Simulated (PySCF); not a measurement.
# C3H6ClGa: core binding energies at several levels of theory

Aim: compute the core binding energies of C3H6ClGa (`[Cl][GaH][CH]1CC1`) at several levels, and see how far they spread and what each costs.

The runs use PySCF 2.14.0, with density-fitted response routines of our own; the level of theory stands in each step. All values are computed, except where a source is named. Atoms are numbered from 0 throughout.

### 1 The molecule as given

11 atoms, charge 0, multiplicity 1; geometry from: GFN2-xTB. The atoms were then displaced at random by about 0.01 Å, so the start is not that level's minimum.

Bonds of the start (Å): Cl0–Ga1 2.11, Ga1–C2 2.04, C2–C3 1.49, C3–C4 1.49, C4–C2 1.51, Ga1–H5 1.59, C2–H6 1.07, C3–H7 1.10, C3–H8 1.06, C4–H9 1.07, C4–H10 1.07.

### 2 Optimising the geometry at PBE0-D3(BJ)/def2-SVP

What the job is given:

```
{"job": {"xc": "PBE0", "basis": "def2-SVP", "d3": "d3bj", "grid": 1, "shake": 0.01, "kind": "geom"}, "charge": 0, "multiplicity": 1}
Cl     3.012270    -0.661670    -0.179890
Ga     1.667230     0.729230     0.669960
C     -0.352810     0.517450     0.481940
C     -0.850680    -0.883790     0.449610
C     -0.857780    -0.084200    -0.805250
H      2.326430     1.946440     1.459360
H     -0.962000     1.262960     0.958270
H     -1.821880    -1.071010     0.920060
H     -0.187090    -1.708640     0.547060
H     -1.790080     0.293370    -1.183730
H     -0.145500    -0.365960    -1.548120
```

Run with:

```console
$ OMP_NUM_THREADS=1 python probes_run.py task.json out
```

The driver reads the jobs from task.json and runs them one after another.

Standard output:

```text
step   0  E = -2501.98326627  max force = 0.048334
step   1  E = -2501.99071956  max force = 0.010758
step   2  E = -2501.99154443  max force = 0.004682
step   3  E = -2501.99208456  max force = 0.002656
step   4  E = -2501.99214844  max force = 0.001120
step   5  E = -2501.99216652  max force = 0.001066
step   6  E = -2501.99210903  max force = 0.002880
step   7  E = -2501.99209713  max force = 0.002658
step   8  E = -2501.99213333  max force = 0.001026
step   9  E = -2501.99212995  max force = 0.000684
step  10  E = -2501.99213662  max force = 0.000510
step  11  E = -2501.99213951  max force = 0.000158
step  12  E = -2501.99214190  max force = 0.000213
step  13  E = -2501.99214425  max force = 0.000247
step  14  E = -2501.99214752  max force = 0.000176
step  15  E = -2501.99214917  max force = 0.000102
step  16  E = -2501.99215030  max force = 0.000123
optimisation converged
```

Run time: 96 s. Hardware: 1 thread of Arm Neoverse V1, shared host; peak memory 0.51 GiB.

Along the way: (the energy doesn't fall at every step)

```csv
step,energy from step 0 (eV),largest force component (eV/Å)
0,0.0000,2.4854
1,-0.2028,0.5532
2,-0.2253,0.2408
3,-0.2400,0.1366
4,-0.2417,0.0576
5,-0.2422,0.0548
6,-0.2406,0.1481
7,-0.2403,0.1367
8,-0.2413,0.0528
9,-0.2412,0.0352
10,-0.2414,0.0262
11,-0.2415,0.0081
12,-0.2415,0.0110
13,-0.2416,0.0127
14,-0.2417,0.0091
15,-0.2417,0.0052
16,-0.2417,0.0063
```

Close pairs (by a distance rule), those that changed most:

```csv
bond,before (Å),after (Å),change (Å)
Ga1–C2,2.040,1.931,-0.109
Cl0–Ga1,2.113,2.171,+0.057
Ga1–H5,1.594,1.558,-0.035
C3–H8,1.063,1.094,+0.031
C2–C3,1.487,1.518,+0.031
C4–H10,1.067,1.094,+0.027
C2–H6,1.074,1.095,+0.021
C4–H9,1.075,1.094,+0.019
```

The final coordinates are the input of the step that follows.

```csv
at the end point,value
point group (found at 0.08 Å tolerance),Cs
"rotational constants (GHz, main isotopes)","3.865, 1.924, 1.427"
dipole moment (D),2.48
```

### 3 Core-electron binding energies: SCAN, X2C

What the job is given:

```
{"job": {"kind": "xps"}, "charge": 0, "multiplicity": 1}
Cl     2.814369    -0.350574     0.321274
Ga     1.302370     1.055774     0.990850
C     -0.451212     0.487416     0.415422
C     -0.738417    -1.000263     0.319847
C     -0.586138    -0.208690    -0.927320
H      1.838795     2.270577     1.805687
H     -1.301873     1.112055     0.706945
H     -1.738931    -1.333600     0.609059
H      0.063268    -1.699192     0.577559
H     -1.479489     0.016670    -1.516350
H      0.318262    -0.367830    -1.522593
```

With the program's defaults for keys left out, this is: delta-SCF UKS SCAN, pcX-2 on the ionised atom, pcseg-1 elsewhere, spin-free X2C.

Standard output:

```text
ground state, core basis on atom 0 (Cl), 159 functions
  cycle   1  E = -2519.22543716  |g| = 5.20e-01
  cycle   2  E = -2519.10084303  |g| = 8.51e-01
  cycle   3  E = -2519.29715416  |g| = 6.07e-02
  cycle   4  E = -2519.29824196  |g| = 2.26e-02
  cycle   5  E = -2519.29836754  |g| = 6.70e-03
  cycle   6  E = -2519.29837527  |g| = 3.47e-03
  cycle   7  E = -2519.29837592  |g| = 8.83e-04
  cycle   8  E = -2519.29837490  |g| = 1.72e-04
  E(ground) = -2519.54850234 Eh
hole in Cl 1s of atom 0
  cycle   1  E = -2414.12142970  |g| = 5.47e+00
  cycle   2  E = -2414.75046542  |g| = 2.09e+00
  cycle   3  E = -2415.19698481  |g| = 6.34e-01
  cycle   4  E = -2415.32729297  |g| = 2.85e-01
  cycle   5  E = -2415.36526557  |g| = 1.29e-01
  cycle   6  E = -2415.37424095  |g| = 2.16e-02
  cycle   7  E = -2415.37441705  |g| = 9.06e-03
  cycle   8  E = -2415.37445695  |g| = 3.82e-03
  cycle   9  E = -2415.37446113  |g| = 9.59e-04
  cycle  10  E = -2415.37446244  |g| = 1.27e-04
  E(ion) = -2415.63331769 Eh   <S^2> = 0.7520   hole on atom = 1.000   binding energy = 2827.676 eV
hole in Cl 2p of atom 0
  cycle   1  E = -2511.25909703  |g| = 1.71e+00
  cycle   2  E = -2511.36449474  |g| = 1.19e+00
  cycle   3  E = -2511.70723244  |g| = 2.07e-01
  cycle   4  E = -2511.71421899  |g| = 1.73e-01
  cycle   5  E = -2511.73131118  |g| = 3.38e-02
  cycle   6  E = -2511.73197407  |g| = 8.69e-03
  cycle   7  E = -2511.73202074  |g| = 3.82e-03
  cycle   8  E = -2511.73202772  |g| = 8.28e-04
  cycle   9  E = -2511.73202833  |g| = 2.57e-04
  E(ion) = -2511.99083966 Eh   <S^2> = 0.7518   hole on atom = 1.001   binding energy = 205.654 eV
  2p3/2 = 205.079 eV   2p1/2 = 206.733 eV
ground state, core basis on atom 2 (C), 148 functions
  cycle   1  E = -2519.11576771  |g| = 5.79e-02
  cycle   2  E = -2519.11578200  |g| = 1.64e-02
  cycle   3  E = -2519.11577905  |g| = 1.65e-02
  cycle   4  E = -2519.11585039  |g| = 2.72e-03
  cycle   5  E = -2519.11585199  |g| = 4.87e-04
  E(ground) = -2519.38312501 Eh
hole in C 1s of atom 2
  cycle   1  E = -2507.85381400  |g| = 1.52e+00
  cycle   2  E = -2506.78273581  |g| = 2.07e+00
  cycle   3  E = -2508.37037485  |g| = 3.96e-01
  cycle   4  E = -2508.41975228  |g| = 2.03e-01
  cycle   5  E = -2508.44296144  |g| = 6.94e-02
  cycle   6  E = -2508.44579393  |g| = 1.30e-02
  cycle   7  E = -2508.44588170  |g| = 8.02e-03
  cycle   8  E = -2508.44591971  |g| = 1.79e-03
  cycle   9  E = -2508.44592293  |g| = 9.62e-04
  cycle  10  E = -2508.44592392  |g| = 3.29e-04
  E(ion) = -2508.71146932 Eh   <S^2> = 0.7728   hole on atom = 1.000   binding energy = 290.391 eV
ground state, core basis on atom 3 (C), 148 functions
  cycle   1  E = -2519.11437649  |g| = 5.70e-02
  cycle   2  E = -2519.11433158  |g| = 1.98e-02
  cycle   3  E = -2519.11427582  |g| = 2.40e-02
  cycle   4  E = -2519.11442845  |g| = 1.34e-03
  cycle   5  E = -2519.11442881  |g| = 5.17e-04
  cycle   6  E = -2519.11442862  |g| = 5.99e-05
  E(ground) = -2519.38167038 Eh
hole in C 1s of atom 3
  cycle   1  E = -2507.85416505  |g| = 1.51e+00
  cycle   2  E = -2507.01662231  |g| = 1.93e+00
  cycle   3  E = -2508.37570669  |g| = 3.47e-01
  cycle   4  E = -2508.42304032  |g| = 1.01e-01
  cycle   5  E = -2508.42680465  |g| = 4.77e-02
  cycle   6  E = -2508.42817682  |g| = 1.24e-02
  cycle   7  E = -2508.42826299  |g| = 6.78e-03
  cycle   8  E = -2508.42829093  |g| = 2.67e-03
  cycle   9  E = -2508.42830041  |g| = 1.19e-03
  cycle  10  E = -2508.42829827  |g| = 3.57e-04
  E(ion) = -2508.69434137 Eh   <S^2> = 0.7717   hole on atom = 1.000   binding energy = 290.817 eV
```

Wall time 20 s (1 thread of Arm Neoverse V1, shared host); peak memory 0.51 GiB.

The holes in one table. −ε is the ground-state orbital energy:

```
       hole  stands for                 environment  ΔSCF (eV; 2p as the shell's mean)  −ε (eV)   ⟨S²⟩
Cl1s on Cl0         Cl0       chlorine bonded to Ga                            2827.68   2763.0  0.752
Cl2p on Cl0         Cl0       chlorine bonded to Ga                             205.63    192.8  0.752
  C1s on C2          C2  three-membered-ring carbon                             290.39    274.1  0.773
  C1s on C3      C3, C4  three-membered-ring carbon                             290.82    274.1  0.772
```

Each hole run stands for the others of its class of like atoms.

With the spin-orbit splitting: Cl0 2p3/2 205.08, 2p1/2 206.73 eV. The table gives each 2p level as the mean over the whole 2p shell (two parts 2p3/2, one part 2p1/2), which differs a little from the single hole in the log.

### 4 Core-electron binding energies: B3LYP, X2C

The job, as its differences from that of step 3:

```diff
@@ -1,2 +1,2 @@
-{"job": {"kind": "xps"}, "charge": 0, "multiplicity": 1}
+{"job": {"kind": "xps", "xc": "B3LYP"}, "charge": 0, "multiplicity": 1}
 Cl     2.814369    -0.350574     0.321274
```

Method: delta-SCF UKS B3LYP, pcX-2 on the ionised atom, pcseg-1 elsewhere, spin-free X2C.

Standard output:

```text
ground state, core basis on atom 0 (Cl), 159 functions
  cycle   1  E = -2519.40069696  |g| = 4.54e-01
  cycle   2  E = -2519.34625841  |g| = 6.50e-01
  cycle   3  E = -2519.46039937  |g| = 3.40e-02
  cycle   4  E = -2519.46065504  |g| = 1.46e-02
  cycle   5  E = -2519.46069878  |g| = 6.20e-03
  cycle   6  E = -2519.46070806  |g| = 1.48e-03
  cycle   7  E = -2519.46070914  |g| = 3.08e-04
  E(ground) = -2519.46377236 Eh
hole in Cl 1s of atom 0
  cycle   1  E = -2414.37838671  |g| = 5.52e+00
  cycle   2  E = -2415.05491541  |g| = 2.07e+00
  cycle   3  E = -2415.52749384  |g| = 5.43e-01
  cycle   4  E = -2415.61458622  |g| = 1.98e-01
  cycle   5  E = -2415.63124129  |g| = 8.52e-02
  cycle   6  E = -2415.63498480  |g| = 4.72e-03
  cycle   7  E = -2415.63499237  |g| = 2.37e-03
  cycle   8  E = -2415.63499705  |g| = 4.99e-04
  E(ion) = -2415.63804863 Eh   <S^2> = 0.7512   hole on atom = 1.000   binding energy = 2825.242 eV
hole in Cl 2p of atom 0
  cycle   1  E = -2511.44575295  |g| = 1.66e+00
  cycle   2  E = -2511.60247355  |g| = 1.14e+00
  cycle   3  E = -2511.90716985  |g| = 1.24e-01
  cycle   4  E = -2511.90860675  |g| = 1.14e-01
  cycle   5  E = -2511.91561162  |g| = 1.68e-02
  cycle   6  E = -2511.91576517  |g| = 1.95e-03
  cycle   7  E = -2511.91576628  |g| = 8.36e-04
  cycle   8  E = -2511.91576727  |g| = 2.46e-04
  E(ion) = -2511.91876532 Eh   <S^2> = 0.7519   hole on atom = 1.001   binding energy = 205.310 eV
  2p3/2 = 204.691 eV   2p1/2 = 206.339 eV
ground state, core basis on atom 2 (C), 148 functions
  cycle   1  E = -2519.27873839  |g| = 4.37e-02
  cycle   2  E = -2519.27865576  |g| = 2.57e-02
  cycle   3  E = -2519.27872901  |g| = 1.95e-02
  cycle   4  E = -2519.27882404  |g| = 1.34e-03
  cycle   5  E = -2519.27882666  |g| = 2.49e-04
  E(ground) = -2519.28167857 Eh
hole in C 1s of atom 2
  cycle   1  E = -2508.02225479  |g| = 1.53e+00
  cycle   2  E = -2507.15517085  |g| = 1.98e+00
  cycle   3  E = -2508.56161951  |g| = 3.10e-01
  cycle   4  E = -2508.59652108  |g| = 1.27e-01
  cycle   5  E = -2508.60522733  |g| = 3.72e-02
  cycle   6  E = -2508.60604828  |g| = 5.20e-03
  cycle   7  E = -2508.60606528  |g| = 2.65e-03
  cycle   8  E = -2508.60607083  |g| = 7.29e-04
  cycle   9  E = -2508.60607132  |g| = 2.40e-04
  E(ion) = -2508.60896558 Eh   <S^2> = 0.7618   hole on atom = 1.000   binding energy = 290.419 eV
ground state, core basis on atom 3 (C), 148 functions
  cycle   1  E = -2519.27796663  |g| = 4.44e-02
  cycle   2  E = -2519.27789628  |g| = 2.51e-02
  cycle   3  E = -2519.27797055  |g| = 1.75e-02
  cycle   4  E = -2519.27804461  |g| = 1.77e-03
  cycle   5  E = -2519.27804501  |g| = 3.38e-04
  E(ground) = -2519.28080395 Eh
hole in C 1s of atom 3
  cycle   1  E = -2508.02172471  |g| = 1.52e+00
  cycle   2  E = -2507.38304918  |g| = 1.83e+00
  cycle   3  E = -2508.55487998  |g| = 2.78e-01
  cycle   4  E = -2508.58534001  |g| = 6.81e-02
  cycle   5  E = -2508.58724916  |g| = 2.77e-02
  cycle   6  E = -2508.58766169  |g| = 3.90e-03
  cycle   7  E = -2508.58767189  |g| = 1.79e-03
  cycle   8  E = -2508.58767352  |g| = 1.08e-03
  cycle   9  E = -2508.58767522  |g| = 3.30e-04
  E(ion) = -2508.59047155 Eh   <S^2> = 0.7606   hole on atom = 1.000   binding energy = 290.899 eV
```

Run time: 27 s. Hardware: 1 thread of Arm Neoverse V1, shared host; peak memory 0.6 GiB.

Binding energies by hole, beside the orbital energy of the ground state; the difference holds orbital relaxation and, for a density functional, its self-interaction error:

```csv
hole,stands for,environment,ΔSCF (eV; 2p as the shell's mean),−ε (eV),⟨S²⟩
Cl1s on Cl0,Cl0,chlorine bonded to Ga,2825.24,2771.3,0.751
Cl2p on Cl0,Cl0,chlorine bonded to Ga,205.24,195.5,0.752
C1s on C2,C2,three-membered-ring carbon,290.42,277.4,0.762
C1s on C3,"C3, C4",three-membered-ring carbon,290.90,277.4,0.761
```

Each hole run stands for the others of its class of like atoms.

With the spin-orbit splitting: Cl0 2p3/2 204.69, 2p1/2 206.34 eV. The table gives each 2p level as the mean over the whole 2p shell (two parts 2p3/2, one part 2p1/2), which differs a little from the single hole in the log.

### 5 X-ray photoelectron lines: PBE0, X2C

The job, as its differences from that of step 4:

```diff
@@ -1,2 +1,2 @@
-{"job": {"kind": "xps", "xc": "B3LYP"}, "charge": 0, "multiplicity": 1}
+{"job": {"kind": "xps", "xc": "PBE0"}, "charge": 0, "multiplicity": 1}
 Cl     2.814369    -0.350574     0.321274
```

Level: delta-SCF UKS PBE0, pcX-2 on the ionised atom, pcseg-1 elsewhere, spin-free X2C.

Standard output:

```text
ground state, core basis on atom 0 (Cl), 159 functions
  cycle   1  E = -2518.78816610  |g| = 4.04e-01
  cycle   2  E = -2518.76501147  |g| = 5.16e-01
  cycle   3  E = -2518.83618176  |g| = 2.79e-02
  cycle   4  E = -2518.83632648  |g| = 1.32e-02
  cycle   5  E = -2518.83635817  |g| = 4.81e-03
  cycle   6  E = -2518.83636545  |g| = 1.07e-03
  cycle   7  E = -2518.83636731  |g| = 2.48e-04
  E(ground) = -2518.83932168 Eh
hole in Cl 1s of atom 0
  cycle   1  E = -2413.77565634  |g| = 5.51e+00
  cycle   2  E = -2414.53588310  |g| = 1.95e+00
  cycle   3  E = -2414.96021150  |g| = 4.55e-01
  cycle   4  E = -2415.02049561  |g| = 1.57e-01
  cycle   5  E = -2415.03120950  |g| = 6.19e-02
  cycle   6  E = -2415.03315364  |g| = 3.44e-03
  cycle   7  E = -2415.03315904  |g| = 1.62e-03
  cycle   8  E = -2415.03316060  |g| = 3.37e-04
  E(ion) = -2415.03610606 Eh   <S^2> = 0.7512   hole on atom = 1.000   binding energy = 2824.629 eV
hole in Cl 2p of atom 0
  cycle   1  E = -2510.82779269  |g| = 1.66e+00
  cycle   2  E = -2511.03575716  |g| = 1.06e+00
  cycle   3  E = -2511.29238596  |g| = 1.01e-01
  cycle   4  E = -2511.29349122  |g| = 9.13e-02
  cycle   5  E = -2511.29797423  |g| = 1.25e-02
  cycle   6  E = -2511.29806090  |g| = 1.42e-03
  cycle   7  E = -2511.29806125  |g| = 6.55e-04
  cycle   8  E = -2511.29806049  |g| = 2.02e-04
  E(ion) = -2511.30095090 Eh   <S^2> = 0.7523   hole on atom = 1.001   binding energy = 205.130 eV
  2p3/2 = 204.512 eV   2p1/2 = 206.156 eV
ground state, core basis on atom 2 (C), 148 functions
  cycle   1  E = -2518.65431747  |g| = 6.05e-02
  cycle   2  E = -2518.65424963  |g| = 2.70e-02
  cycle   3  E = -2518.65430345  |g| = 2.35e-02
  cycle   4  E = -2518.65445206  |g| = 1.94e-03
  cycle   5  E = -2518.65444780  |g| = 3.14e-04
  E(ground) = -2518.65740809 Eh
hole in C 1s of atom 2
  cycle   1  E = -2507.41624871  |g| = 1.53e+00
  cycle   2  E = -2506.73322219  |g| = 1.85e+00
  cycle   3  E = -2507.95808169  |g| = 2.98e-01
  cycle   4  E = -2507.99271672  |g| = 1.03e-01
  cycle   5  E = -2507.99827173  |g| = 3.01e-02
  cycle   6  E = -2507.99880221  |g| = 3.77e-03
  cycle   7  E = -2507.99881107  |g| = 2.31e-03
  cycle   8  E = -2507.99881765  |g| = 8.80e-04
  cycle   9  E = -2507.99881814  |g| = 2.15e-04
  E(ion) = -2508.00180694 Eh   <S^2> = 0.7657   hole on atom = 1.000   binding energy = 289.954 eV
ground state, core basis on atom 3 (C), 148 functions
  cycle   1  E = -2518.65281919  |g| = 6.05e-02
  cycle   2  E = -2518.65275208  |g| = 2.63e-02
  cycle   3  E = -2518.65279813  |g| = 2.24e-02
  cycle   4  E = -2518.65292002  |g| = 1.59e-03
  cycle   5  E = -2518.65291954  |g| = 2.53e-04
  E(ground) = -2518.65581503 Eh
hole in C 1s of atom 3
  cycle   1  E = -2507.41726294  |g| = 1.52e+00
  cycle   2  E = -2506.93722568  |g| = 1.70e+00
  cycle   3  E = -2507.95107827  |g| = 2.68e-01
  cycle   4  E = -2507.97979838  |g| = 6.13e-02
  cycle   5  E = -2507.98134362  |g| = 2.49e-02
  cycle   6  E = -2507.98167098  |g| = 4.13e-03
  cycle   7  E = -2507.98168337  |g| = 2.18e-03
  cycle   8  E = -2507.98168836  |g| = 1.08e-03
  cycle   9  E = -2507.98168850  |g| = 2.84e-04
  E(ion) = -2507.98460933 Eh   <S^2> = 0.7641   hole on atom = 1.000   binding energy = 290.378 eV
```

Run time: 27 s. Hardware: 1 thread of Arm Neoverse V1, shared host; peak memory 0.6 GiB.

Binding energies by hole, beside the orbital energy of the ground state; the difference holds orbital relaxation and, for a density functional, its self-interaction error:

| hole | stands for | environment | ΔSCF (eV; 2p as the shell's mean) | −ε (eV) | ⟨S²⟩ |
| --- | --- | --- | --- | --- | --- |
| Cl1s on Cl0 | Cl0 | chlorine bonded to Ga | 2824.63 | 2776.4 | 0.751 |
| Cl2p on Cl0 | Cl0 | chlorine bonded to Ga | 205.06 | 196.8 | 0.752 |
| C1s on C2 | C2 | three-membered-ring carbon | 289.95 | 278.8 | 0.766 |
| C1s on C3 | C3, C4 | three-membered-ring carbon | 290.38 | 278.8 | 0.764 |

Each hole run stands for the others of its class of like atoms.

With the spin-orbit splitting: Cl0 2p3/2 204.51, 2p1/2 206.16 eV. The table gives each 2p level as the mean over the whole 2p shell (two parts 2p3/2, one part 2p1/2), which differs a little from the single hole in the log.

### 6 X-ray photoelectron lines: PBE, X2C

The job, as its differences from that of step 5:

```diff
@@ -1,2 +1,2 @@
-{"job": {"kind": "xps", "xc": "PBE0"}, "charge": 0, "multiplicity": 1}
+{"job": {"kind": "xps", "xc": "PBE"}, "charge": 0, "multiplicity": 1}
 Cl     2.814369    -0.350574     0.321274
```

Level: delta-SCF UKS PBE, pcX-2 on the ionised atom, pcseg-1 elsewhere, spin-free X2C.

Standard output:

```text
ground state, core basis on atom 0 (Cl), 159 functions
  cycle   1  E = -2518.66863641  |g| = 5.50e-01
  cycle   2  E = -2518.44280817  |g| = 1.04e+00
  cycle   3  E = -2518.75366852  |g| = 8.00e-02
  cycle   4  E = -2518.75566950  |g| = 3.04e-02
  cycle   5  E = -2518.75587024  |g| = 1.42e-02
  cycle   6  E = -2518.75591856  |g| = 4.21e-03
  cycle   7  E = -2518.75592486  |g| = 6.26e-04
  cycle   8  E = -2518.75592241  |g| = 2.92e-04
  E(ground) = -2518.75990173 Eh
hole in Cl 1s of atom 0
  cycle   1  E = -2413.73816220  |g| = 5.56e+00
  cycle   2  E = -2414.15586984  |g| = 2.33e+00
  cycle   3  E = -2414.68414993  |g| = 8.50e-01
  cycle   4  E = -2414.91505614  |g| = 3.99e-01
  cycle   5  E = -2414.98118771  |g| = 2.15e-01
  cycle   6  E = -2415.00611802  |g| = 1.71e-02
  cycle   7  E = -2415.00627071  |g| = 8.29e-03
  cycle   8  E = -2415.00631129  |g| = 1.94e-03
  cycle   9  E = -2415.00631360  |g| = 4.83e-04
  E(ion) = -2415.01028050 Eh   <S^2> = 0.7509   hole on atom = 1.000   binding energy = 2823.171 eV
hole in Cl 2p of atom 0
  cycle   1  E = -2510.75807314  |g| = 1.67e+00
  cycle   2  E = -2510.72938447  |g| = 1.34e+00
  cycle   3  E = -2511.19197107  |g| = 2.59e-01
  cycle   4  E = -2511.20287371  |g| = 2.28e-01
  cycle   5  E = -2511.23171198  |g| = 4.45e-02
  cycle   6  E = -2511.23298509  |g| = 7.16e-03
  cycle   7  E = -2511.23301627  |g| = 2.55e-03
  cycle   8  E = -2511.23302060  |g| = 8.90e-04
  cycle   9  E = -2511.23301964  |g| = 2.31e-04
  E(ion) = -2511.23691420 Eh   <S^2> = 0.7513   hole on atom = 1.001   binding energy = 204.711 eV
  2p3/2 = 204.071 eV   2p1/2 = 205.730 eV
ground state, core basis on atom 2 (C), 148 functions
  cycle   1  E = -2518.57144895  |g| = 7.42e-02
  cycle   2  E = -2518.57111100  |g| = 4.24e-02
  cycle   3  E = -2518.57096175  |g| = 4.85e-02
  cycle   4  E = -2518.57158400  |g| = 3.25e-03
  cycle   5  E = -2518.57158535  |g| = 6.08e-04
  cycle   6  E = -2518.57158786  |g| = 1.47e-04
  E(ground) = -2518.57553704 Eh
hole in C 1s of atom 2
  cycle   1  E = -2507.34436675  |g| = 1.54e+00
  cycle   2  E = -2505.83278555  |g| = 2.33e+00
  cycle   3  E = -2507.83903354  |g| = 4.17e-01
  cycle   4  E = -2507.87214178  |g| = 2.94e-01
  cycle   5  E = -2507.92338022  |g| = 8.77e-02
  cycle   6  E = -2507.92813885  |g| = 1.83e-02
  cycle   7  E = -2507.92832204  |g| = 6.11e-03
  cycle   8  E = -2507.92833899  |g| = 1.10e-03
  cycle   9  E = -2507.92834104  |g| = 3.58e-04
  E(ion) = -2507.93232739 Eh   <S^2> = 0.7626   hole on atom = 1.000   binding energy = 289.616 eV
ground state, core basis on atom 3 (C), 148 functions
  cycle   1  E = -2518.57063875  |g| = 7.44e-02
  cycle   2  E = -2518.57040731  |g| = 3.78e-02
  cycle   3  E = -2518.57028889  |g| = 4.29e-02
  cycle   4  E = -2518.57074850  |g| = 4.12e-03
  cycle   5  E = -2518.57075400  |g| = 8.02e-04
  cycle   6  E = -2518.57075192  |g| = 1.35e-04
  E(ground) = -2518.57459798 Eh
hole in C 1s of atom 3
  cycle   1  E = -2507.34740753  |g| = 1.53e+00
  cycle   2  E = -2506.03657815  |g| = 2.22e+00
  cycle   3  E = -2507.84742902  |g| = 3.65e-01
  cycle   4  E = -2507.89070794  |g| = 1.87e-01
  cycle   5  E = -2507.90765637  |g| = 9.04e-02
  cycle   6  E = -2507.91276260  |g| = 1.33e-02
  cycle   7  E = -2507.91284945  |g| = 5.54e-03
  cycle   8  E = -2507.91286568  |g| = 1.46e-03
  cycle   9  E = -2507.91286698  |g| = 4.12e-04
  E(ion) = -2507.91675063 Eh   <S^2> = 0.7612   hole on atom = 1.000   binding energy = 290.015 eV
```

It took 12 s on 1 thread of Arm Neoverse V1, shared host; peak memory 0.48 GiB.

Binding energies by hole, beside the orbital energy of the ground state; the difference holds orbital relaxation and, for a density functional, its self-interaction error:

| hole | stands for | environment | ΔSCF (eV; 2p as the shell's mean) | −ε (eV) | ⟨S²⟩ |
| --- | --- | --- | --- | --- | --- |
| Cl1s on Cl0 | Cl0 | chlorine bonded to Ga | 2823.17 | 2747.7 | 0.751 |
| Cl2p on Cl0 | Cl0 | chlorine bonded to Ga | 204.62 | 189.5 | 0.751 |
| C1s on C2 | C2 | three-membered-ring carbon | 289.62 | 269.6 | 0.763 |
| C1s on C3 | C3, C4 | three-membered-ring carbon | 290.01 | 269.5 | 0.761 |

Each hole run stands for the others of its class of like atoms.

With the spin-orbit splitting: Cl0 2p3/2 204.07, 2p1/2 205.73 eV. The table gives each 2p level as the mean over the whole 2p shell (two parts 2p3/2, one part 2p1/2), which differs a little from the single hole in the log.

[end of part 1 of 2]
